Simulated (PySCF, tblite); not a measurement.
# BrGe₂H₁₀O₂PSi₂, a small molecule taken as a stand-in for a surface group (Ge site with back bonds O[SiH3], O[GeH3], [PH][SiH3]): infrared bands, NMR shifts, core binding energies, electronic excitations and K edges, part 2 of 2

tblite 0.8.0 and PySCF 2.14.0. Atoms count from 0, parts from 1.

### Step 5. Core holes by ΔSCF: SCAN, X2C

The job: settings as JSON, then the geometry in Å.

```
{"job": {"kind": "xps", "holes": 4}, "charge": 0, "multiplicity": 1}
Ge    -0.541352    -0.613706     1.312335
O     -1.399556    -0.931178    -0.180562
Si    -2.196785    -0.204689    -1.397591
O      0.075321     1.035292     1.234726
Ge     0.236876     2.454413     0.241001
P      1.137988    -2.184986     1.501048
Si     2.143597    -1.570200    -0.426292
Br    -2.192550    -0.479544     2.894581
H     -1.277448    -0.291212    -2.537189
H     -2.474301     1.200625    -1.068213
H     -3.409220    -1.003412    -1.529467
H      1.494623     3.065878     0.785196
H      0.387009     2.024301    -1.192270
H     -0.980703     3.297234     0.463979
H      1.881357    -1.345168     2.319900
H      1.355076    -2.143387    -1.517967
H      3.465244    -2.192481    -0.311141
H      2.294824    -0.117781    -0.592074
```

Level: delta-SCF UKS SCAN, pcX-2 on the ionised atom, pcseg-1 elsewhere, spin-free X2C.

Log:

```text
ground state, core basis on atom 1 (O), 244 functions
  cycle   1  E = -7865.10595800  |g| = 1.18e+00
  cycle   2  E = -7863.89443326  |g| = 2.67e+00
  cycle   3  E = -7865.34121607  |g| = 2.81e-01
  cycle   4  E = -7865.35603897  |g| = 1.65e-01
  cycle   5  E = -7865.36467369  |g| = 3.31e-02
  cycle   6  E = -7865.36498414  |g| = 1.20e-02
  cycle   7  E = -7865.36499822  |g| = 8.65e-03
  cycle   8  E = -7865.36501916  |g| = 1.96e-03
  cycle   9  E = -7865.36501664  |g| = 4.17e-04
  E(ground) = -7865.86305226 Eh
hole in O 1s of atom 1
  cycle   1  E = -7844.76894465  |g| = 2.24e+00
  cycle   2  E = -7844.00976464  |g| = 2.34e+00
  cycle   3  E = -7845.47170643  |g| = 5.67e-01
  cycle   4  E = -7845.50832867  |g| = 4.76e-01
  cycle   5  E = -7845.61621628  |g| = 1.29e-01
  cycle   6  E = -7845.62061557  |g| = 7.02e-02
  cycle   7  E = -7845.62329683  |g| = 9.17e-03
  cycle   8  E = -7845.62333383  |g| = 3.76e-03
  cycle   9  E = -7845.62334783  |g| = 1.11e-03
  cycle  10  E = -7845.62334539  |g| = 5.78e-04
  cycle  11  E = -7845.62334431  |g| = 1.50e-04
  E(ion) = -7846.12093689 Eh   <S^2> = 0.7628   hole on atom = 1.000   binding energy = 537.210 eV
ground state, core basis on atom 2 (Si), 255 functions
  cycle   1  E = -7865.42720702  |g| = 3.08e-01
  cycle   2  E = -7865.42036250  |g| = 2.23e-01
  cycle   3  E = -7865.42076750  |g| = 2.12e-01
  cycle   4  E = -7865.42939754  |g| = 2.87e-02
  cycle   5  E = -7865.42953563  |g| = 1.20e-02
  cycle   6  E = -7865.42955734  |g| = 1.66e-03
  cycle   7  E = -7865.42955805  |g| = 7.62e-04
  cycle   8  E = -7865.42955734  |g| = 2.13e-04
  E(ground) = -7865.88955698 Eh
hole in Si 2p of atom 2
  cycle   1  E = -7861.14753967  |g| = 1.24e+00
  cycle   2  E = -7859.69326654  |g| = 1.51e+00
  cycle   3  E = -7861.11989975  |g| = 6.83e-01
  cycle   4  E = -7861.44273859  |g| = 2.12e-01
  cycle   5  E = -7861.45550337  |g| = 1.93e-01
  cycle   6  E = -7861.46837432  |g| = 6.41e-02
  cycle   7  E = -7861.47090724  |g| = 1.65e-02
  cycle   8  E = -7861.47104268  |g| = 8.95e-03
  cycle   9  E = -7861.47106659  |g| = 2.70e-03
  cycle  10  E = -7861.47107339  |g| = 7.79e-04
  cycle  11  E = -7861.47107366  |g| = 2.99e-04
  E(ion) = -7861.94178230 Eh   <S^2> = 0.7515   hole on atom = 1.003   binding energy = 107.424 eV
  2p3/2 = 107.167 eV   2p1/2 = 107.793 eV
ground state, core basis on atom 3 (O), 244 functions
  cycle   1  E = -7865.36166464  |g| = 1.17e-01
  cycle   2  E = -7865.35699273  |g| = 1.75e-01
  cycle   3  E = -7865.36214412  |g| = 5.84e-02
  cycle   4  E = -7865.36275759  |g| = 8.77e-03
  cycle   5  E = -7865.36277542  |g| = 4.10e-03
  cycle   6  E = -7865.36278579  |g| = 5.60e-04
  cycle   7  E = -7865.36278261  |g| = 1.76e-04
  E(ground) = -7865.86161703 Eh
hole in O 1s of atom 3
  cycle   1  E = -7844.77113975  |g| = 2.24e+00
  cycle   2  E = -7843.88472900  |g| = 2.40e+00
  cycle   3  E = -7845.45828050  |g| = 5.94e-01
  cycle   4  E = -7845.51116143  |g| = 4.45e-01
  cycle   5  E = -7845.63415923  |g| = 8.05e-02
  cycle   6  E = -7845.63584903  |g| = 4.68e-02
  cycle   7  E = -7845.63675421  |g| = 1.33e-02
  cycle   8  E = -7845.63683867  |g| = 3.46e-03
  cycle   9  E = -7845.63685317  |g| = 9.69e-04
  cycle  10  E = -7845.63685184  |g| = 3.89e-04
  E(ion) = -7846.13676286 Eh   <S^2> = 0.7640   hole on atom = 1.000   binding energy = 536.741 eV
ground state, core basis on atom 5 (P), 255 functions
  cycle   1  E = -7865.43792600  |g| = 3.60e-01
  cycle   2  E = -7865.42782641  |g| = 2.58e-01
  cycle   3  E = -7865.42491265  |g| = 2.84e-01
  cycle   4  E = -7865.44050240  |g| = 3.51e-02
  cycle   5  E = -7865.44086152  |g| = 5.57e-03
  cycle   6  E = -7865.44086236  |g| = 3.14e-03
  cycle   7  E = -7865.44086846  |g| = 8.32e-04
  cycle   8  E = -7865.44086836  |g| = 2.94e-04
  E(ground) = -7865.91300976 Eh
hole in P 2p of atom 5
  cycle   1  E = -7860.00142011  |g| = 1.39e+00
  cycle   2  E = -7857.10073363  |g| = 2.20e+00
  cycle   3  E = -7859.95954065  |g| = 8.10e-01
  cycle   4  E = -7860.37504949  |g| = 3.17e-01
  cycle   5  E = -7860.37955977  |g| = 2.63e-01
  cycle   6  E = -7860.41334352  |g| = 6.64e-02
  cycle   7  E = -7860.41527890  |g| = 3.27e-02
  cycle   8  E = -7860.41562192  |g| = 1.42e-02
  cycle   9  E = -7860.41571687  |g| = 4.19e-03
  cycle  10  E = -7860.41572875  |g| = 1.60e-03
  cycle  11  E = -7860.41572919  |g| = 5.67e-04
  cycle  12  E = -7860.41572977  |g| = 1.96e-04
  E(ion) = -7860.89765551 Eh   <S^2> = 0.7541   hole on atom = 1.002   binding energy = 136.475 eV
  2p3/2 = 136.239 eV   2p1/2 = 137.130 eV
```

It took 2.7 min on 1 thread of Intel Xeon at 2.70GHz, shared host; peak memory 1.1 GiB.

Binding energies by hole, beside the orbital energy of the ground state; the difference holds orbital relaxation and, for a density functional, its self-interaction error:

| hole | stands for | environment | ΔSCF (eV; 2p as the shell's mean) | −ε (eV) | ⟨S²⟩ |
| --- | --- | --- | --- | --- | --- |
| O1s on O1 | O1 | oxygen bonded to Ge, Si | 537.21 | 516.4 | 0.763 |
| Si2p on Si2 | Si2 | silicon bonded to O, 3 H | 107.38 | 96.6 | 0.752 |
| O1s on O3 | O3 | oxygen bonded to 2 Ge | 536.74 | 516.3 | 0.764 |
| P2p on P5 | P5 | phosphorus bonded to Ge, Si, H | 136.54 | 126.2 | 0.754 |

With the spin-orbit splitting: Si2 2p3/2 107.17, 2p1/2 107.79 eV; P5 2p3/2 136.24, 2p1/2 137.13 eV. The table gives each 2p level as the mean over the whole 2p shell (two parts 2p3/2, one part 2p1/2), which differs a little from the single hole in the log.

### Step 6. TDDFT and polarisability: B3LYP/def2-SVP

Same as in step 5 but for these lines:

```diff
@@ -1,2 +1,2 @@
-{"job": {"kind": "xps", "holes": 4}, "charge": 0, "multiplicity": 1}
+{"job": {"kind": "uv", "xc": "B3LYP", "basis": "def2-SVP", "nstates": 6, "ntriplets": 2, "ip": false}, "charge": 0, "multiplicity": 1}
 Ge    -0.541352    -0.613706     1.312335
```

With the program's defaults for keys left out, this is: TDDFT B3LYP/def2-SVP, vertical, gas phase, core orbitals frozen in the response.

Log:

```text
coarse grid: 76480 points
cycle   1  E = -7803.7432215962  dE = -1.526e+00  |g| = 1.300e+00  |ddm| = 4.313e+00
cycle   2  E = -7802.8987313220  dE =  8.445e-01  |g| = 2.434e+00  |ddm| = 3.224e+00
cycle   3  E = -7804.0174557716  dE = -1.119e+00  |g| = 2.777e-01  |ddm| = 2.474e+00
cycle   4  E = -7804.0313943499  dE = -1.394e-02  |g| = 1.191e-01  |ddm| = 4.306e-01
cycle   5  E = -7804.0338051774  dE = -2.411e-03  |g| = 4.138e-02  |ddm| = 1.365e-01
cycle   6  E = -7804.0340961577  dE = -2.910e-04  |g| = 1.203e-02  |ddm| = 4.091e-02
cycle   7  E = -7804.0341208529  dE = -2.470e-05  |g| = 3.021e-03  |ddm| = 1.151e-02
cycle   8  E = -7804.0341229040  dE = -2.051e-06  |g| = 6.115e-04  |ddm| = 4.035e-03
final grid: 151064 points
cycle   9  E = -7804.0340800296  dE = -5.063e-08  |g| = 8.562e-04  |ddm| = 2.727e-03
cycle  10  E = -7804.0340797886  dE =  2.410e-07  |g| = 1.411e-03  |ddm| = 2.128e-03
cycle  11  E = -7804.0340801562  dE = -3.676e-07  |g| = 1.999e-04  |ddm| = 1.334e-03
cycle  12  E = -7804.0340801629  dE = -6.778e-09  |g| = 2.848e-05  |ddm| = 1.806e-04
cycle  13  E = -7804.0340801631  dE = -1.455e-10  |g| = 6.188e-06  |ddm| = 3.263e-05
converged SCF energy = -7804.0340801631

Static polarisability (au): isotropic 142.972, principal 124.602 136.850 167.465

Singlet excitations
state   eV       nm        f      main configurations
  1   5.3604    231.3   0.02743   H->L 0.88
  2   5.5859    222.0   0.00601   H-1->L 0.92
  3   5.6932    217.8   0.05008   H-2->L 0.83
  4   6.0499    204.9   0.01410   H-3->L 0.82, H-4->L 0.15
  5   6.2097    199.7   0.09849   H-4->L 0.57, H-5->L 0.25, H-3->L 0.08
  6   6.4158    193.2   0.07154   H-5->L 0.64, H-4->L 0.18

Triplet excitations (Tamm-Dancoff, eV): 4.7737 5.2022
```

Run time: 2 min. Hardware: 1 thread of Intel Xeon at 2.70GHz, shared host; peak memory 1.2 GiB.

The orbitals next to the gap, with their largest atomic shares:

| orbital | eV | atoms |
| --- | --- | --- |
| HOMO−3 | -8.20 | O3 31 %, O1 12 %, P5 12 % |
| HOMO−2 | -7.88 | Br7 82 %, P5 5 %, Ge0 4 % |
| HOMO−1 | -7.82 | Br7 67 %, O1 12 %, O3 6 % |
| HOMO | -7.50 | P5 54 %, O3 18 %, Br7 7 % |
| LUMO | -1.26 | Ge0 31 %, P5 23 %, Br7 20 % |
| LUMO+1 | -0.17 | Si2 25 %, Ge4 23 %, Ge0 14 % |
| LUMO+2 | 0.13 | Si6 54 %, P5 30 %, Ge0 6 % |

With each of the 6 states as a Gaussian band of 0.4 eV half-width at 1/e, the curve within the window shown has maxima at 199 nm (ε 7,100) L/(mol cm). Beyond the last state computed it falls off for lack of states. The curve at chosen wavelengths:

(nm, ε (L/mol/cm)): (185, 2494), (188, 3866), (191, 5267), (194, 6399), (197, 7037), (200, 7115), (203, 6738), (206, 6107), (209, 5422), (212, 4815), (215, 4332), (218, 3950), (221, 3620), (224, 3297), (227, 2956), (230, 2590), (233, 2211), (236, 1834), (239, 1477), (242, 1155), (245, 877), (248, 647), (251, 464), (254, 324), (257, 220), (260, 146)

Ground-state properties from the same run:

| property | computed |
| --- | --- |
| dipole moment (D) | 2.68 |
| polarisability (Å³) | 21.19 |
| HOMO–LUMO gap (eV) | 6.24 |
| −ε(HOMO) (eV) | 7.50 |

### Step 7. K-edge absorption: BHandHLYP/def2-SVPD+aug-pcX-1+pcseg-1

Same as in step 6 but for these lines:

```diff
@@ -1,2 +1,2 @@
-{"job": {"kind": "uv", "xc": "B3LYP", "basis": "def2-SVP", "nstates": 6, "ntriplets": 2, "ip": false}, "charge": 0, "multiplicity": 1}
+{"job": {"kind": "xas", "xc": "BHandHLYP", "basis": {"default": "aug-pcX-1", "H": "pcseg-1", "P": "def2-SVPD", "Si": "def2-SVPD", "Br": "def2-SVPD", "Ge": "def2-SVPD"}}, "charge": 0, "multiplicity": 1}
 Ge    -0.541352    -0.613706     1.312335
```

Level: core-valence-separated TDA BHandHLYP/aug-pcX-1 H:pcseg-1 P:def2-SVPD Si:def2-SVPD Br:def2-SVPD Ge:def2-SVPD, K edges, non-relativistic, gas phase.

Log:

```text
coarse grid: 76480 points
cycle   1  E = -7803.6287893521  dE = -1.681e+00  |g| = 1.111e+00  |ddm| = 6.129e+00
cycle   2  E = -7803.4781069446  dE =  1.507e-01  |g| = 1.472e+00  |ddm| = 3.082e+00
cycle   3  E = -7803.8421908426  dE = -3.641e-01  |g| = 1.151e-01  |ddm| = 1.681e+00
cycle   4  E = -7803.8444366989  dE = -2.246e-03  |g| = 6.273e-02  |ddm| = 2.680e-01
cycle   5  E = -7803.8451278459  dE = -6.911e-04  |g| = 1.248e-02  |ddm| = 9.610e-02
cycle   6  E = -7803.8451536612  dE = -2.582e-05  |g| = 5.192e-03  |ddm| = 2.033e-02
cycle   7  E = -7803.8451583322  dE = -4.671e-06  |g| = 1.024e-03  |ddm| = 6.774e-03
final grid: 151064 points
cycle   8  E = -7803.8451561320  dE = -1.451e-07  |g| = 1.144e-03  |ddm| = 6.690e-03
cycle   9  E = -7803.8451559802  dE =  1.517e-07  |g| = 1.509e-03  |ddm| = 3.332e-03
cycle  10  E = -7803.8451563631  dE = -3.829e-07  |g| = 1.177e-04  |ddm| = 1.692e-03
cycle  11  E = -7803.8451563656  dE = -2.557e-09  |g| = 2.414e-05  |ddm| = 2.057e-04
cycle  12  E = -7803.8451563659  dE = -2.365e-10  |g| = 1.048e-05  |ddm| = 1.051e-04
converged SCF energy = -7803.8451563659

O K edge
   eV          f      from atoms
  531.126   0.00782   O3
  531.631   0.01096   O1
  532.083   0.02672   O3
  532.562   0.00810   O1
  533.034   0.01459   O3
  533.172   0.01101   O1
  533.316   0.01911   O1
  533.405   0.01118   O3
  533.493   0.00207   O3
  533.821   0.00063   O3
  533.903   0.00814   O3
  533.977   0.00545   O1
```

Wall time 100 s (1 thread of Intel Xeon at 2.70GHz, shared host); peak memory 1.7 GiB.

### Step 8. Excited states and response: LC-wPBE/6-31G in water

Same as in step 7 but for these lines:

```diff
@@ -1,2 +1,2 @@
-{"job": {"kind": "xas", "xc": "BHandHLYP", "basis": {"default": "aug-pcX-1", "H": "pcseg-1", "P": "def2-SVPD", "Si": "def2-SVPD", "Br": "def2-SVPD", "Ge": "def2-SVPD"}}, "charge": 0, "multiplicity": 1}
+{"job": {"kind": "uv", "xc": "LC-wPBE", "basis": "6-31G", "nstates": 3, "ntriplets": 4, "tda": false, "solvent": "water"}, "charge": 0, "multiplicity": 1}
 Ge    -0.541352    -0.613706     1.312335
```

Method: TDDFT LC-wPBE/6-31G, vertical, IEF-PCM water (non-equilibrium linear response), core orbitals frozen in the response.

Log:

```text
coarse grid: 76480 points
cycle   1  E = -7802.2549876639  dE = -1.474e+00  |g| = 1.049e+00  |ddm| = 4.137e+00
cycle   2  E = -7802.2282852540  dE =  2.670e-02  |g| = 1.213e+00  |ddm| = 2.103e+00
cycle   3  E = -7802.4896830064  dE = -2.614e-01  |g| = 7.527e-02  |ddm| = 1.046e+00
cycle   4  E = -7802.4913804549  dE = -1.697e-03  |g| = 4.044e-02  |ddm| = 1.700e-01
cycle   5  E = -7802.4916763382  dE = -2.959e-04  |g| = 1.126e-02  |ddm| = 5.438e-02
cycle   6  E = -7802.4917130296  dE = -3.669e-05  |g| = 5.535e-03  |ddm| = 2.356e-02
cycle   7  E = -7802.4917206842  dE = -7.655e-06  |g| = 1.306e-03  |ddm| = 8.199e-03
final grid: 151064 points
cycle   8  E = -7802.4918168360  dE = -1.104e-06  |g| = 1.311e-03  |ddm| = 4.348e-03
cycle   9  E = -7802.4918165561  dE =  2.799e-07  |g| = 1.509e-03  |ddm| = 2.577e-03
cycle  10  E = -7802.4918171385  dE = -5.824e-07  |g| = 1.469e-04  |ddm| = 1.155e-03
cycle  11  E = -7802.4918171606  dE = -2.208e-08  |g| = 9.152e-05  |ddm| = 6.401e-04
cycle  12  E = -7802.4918171639  dE = -3.305e-09  |g| = 2.415e-05  |ddm| = 3.933e-04
cycle  13  E = -7802.4918171641  dE = -2.055e-10  |g| = 8.382e-06  |ddm| = 5.426e-05
converged SCF energy = -7802.4918171641

Static polarisability (au): isotropic 173.145, principal 146.591 161.218 211.626

Singlet excitations
state   eV       nm        f      main configurations
  1   5.9050    210.0   0.14418   H->L 0.87
  2   6.5809    188.4   0.01664   H-2->L 0.41, H-3->L 0.22, H-5->L 0.15
  3   6.6165    187.4   0.07850   H-4->L 0.48, H-2->L 0.20, H-3->L 0.12

Triplet excitations (Tamm-Dancoff, eV): 5.0505 5.9123 6.1097 6.2013
```

It took 66 s on 1 thread of Intel Xeon at 2.70GHz, shared host; peak memory 1.2 GiB.

In short: HOMO -10.23 eV, LUMO 0.71 eV; lowest singlet 5.91 eV.

### Step 9. Side by side: electronic excitations

Excitations and ground-state properties, with basis size and wall time:

| run | lowest singlet (eV) | brightest (eV) | f | gap (eV) | α (Å³) | μ (D) | functions | time |
| --- | --- | --- | --- | --- | --- | --- | --- | --- |
| B3LYP/def2-SVP | 5.36 | 6.21 | 0.098 | 6.24 | 21.19 | 2.68 | 228 | 2 min |
| LC-wPBE/6-31G in water | 5.91 | 5.91 | 0.144 | 10.93 | 25.66 | 6.30 | 158 | 66 s |

### Step 10. Outcome

The summary covers parts 1 to 2.

| quantity | value |
| --- | --- |
| strongest single infrared mode (GFN2-xTB) | 822 cm⁻¹ |
| 1H shifts against TMS (PBE0/pcSseg-1) | 5.43, 5.38, 5.33, 5.26, 5.25, 5.22, 4.53, 4.32, 4.31, 1.47 ppm |
| 73Ge shifts against GeMe4 (PBE0/pcSseg-1) | 87, -66 ppm |
| 17O shifts against H2O (PBE0/pcSseg-1) | 82.1, 75.0 ppm |
| 29Si shifts against TMS (PBE0/pcSseg-1) | -37.2, -80.2 ppm |
| 31P shifts against H3PO4 (PBE0/pcSseg-1) | -249.4 ppm |
| 79Br shifts against HBr (PBE0/pcSseg-1) | 287 ppm |
| surface potential, least and greatest | -0.93 V and 1.44 V |
| O1s binding energies, SCAN/pcX-2 | O1 537.21, O3 536.74 eV |
| Si2p binding energies, SCAN/pcX-2 (standing for 1 of 2 atoms) | Si2 107.38 eV |
| P2p binding energies, SCAN/pcX-2 | P5 136.54 eV |
| lowest singlet (B3LYP/def2-SVP) | 5.36 eV (231 nm), f = 0.027 |
| brightest single state of those computed | state 5, 6.21 eV, f = 0.098 |
| lowest triplet | 4.77 eV |
| O K edge | first line 531.13 eV, strongest 532.08 eV (f = 0.027) |
| range of the lowest singlet | 5.36 to 5.91 eV |

**Reading.** No mode is imaginary at GFN2-xTB; the softest lies at 4 cm⁻¹. At PBE0/pcSseg-1: Shielding is most anisotropic at Br7 (span 919 ppm, paramagnetic term -790 ppm). By nearest atom (PBE0/pcSseg-1), the HOMO sits on P5 51 %; O3 15 % and the LUMO on Ge0 26 %; P5 23 %. The O1s levels kept as sound span 0.47 eV, from O3 (oxygen bonded to 2 Ge) up to O1 (oxygen bonded to Ge, Si). The first singlet state (HOMO→LUMO 0.88) lies at 5.36 eV and is weak; of the 6 states computed, the strongest absorption comes from state 5 at 6.21 eV (the last state computed is bright too, and its partners may lie past the list). The lowest triplet lies 0.59 eV below the lowest singlet (triplets in Tamm-Dancoff, singlets in full TDDFT). At the O edge the strongest single line lifts a 1s electron of O3 into several orbitals, led by LUMO+3 (weight 0.26), 1.0 eV above the first line. Absolute edge energies from this method are off by several eV; spacings are better. The lowest singlet runs from 5.36 eV (B3LYP/def2-SVP) to 5.91 eV (LC-wPBE/6-31G in water), while the orbital gap spans 6.24 to 10.93 eV. The lowest state need not be the same one in every run. The runs solved for a few states only, so the brightest column depends on that window. Spin-orbit coupling is left out, which matters for shieldings and couplings at and beside the heavy atoms. A capped cluster stands for the solid here, so long-range fields and strain are missing, and bands or shifts of the capping hydrogens have no counterpart in it.
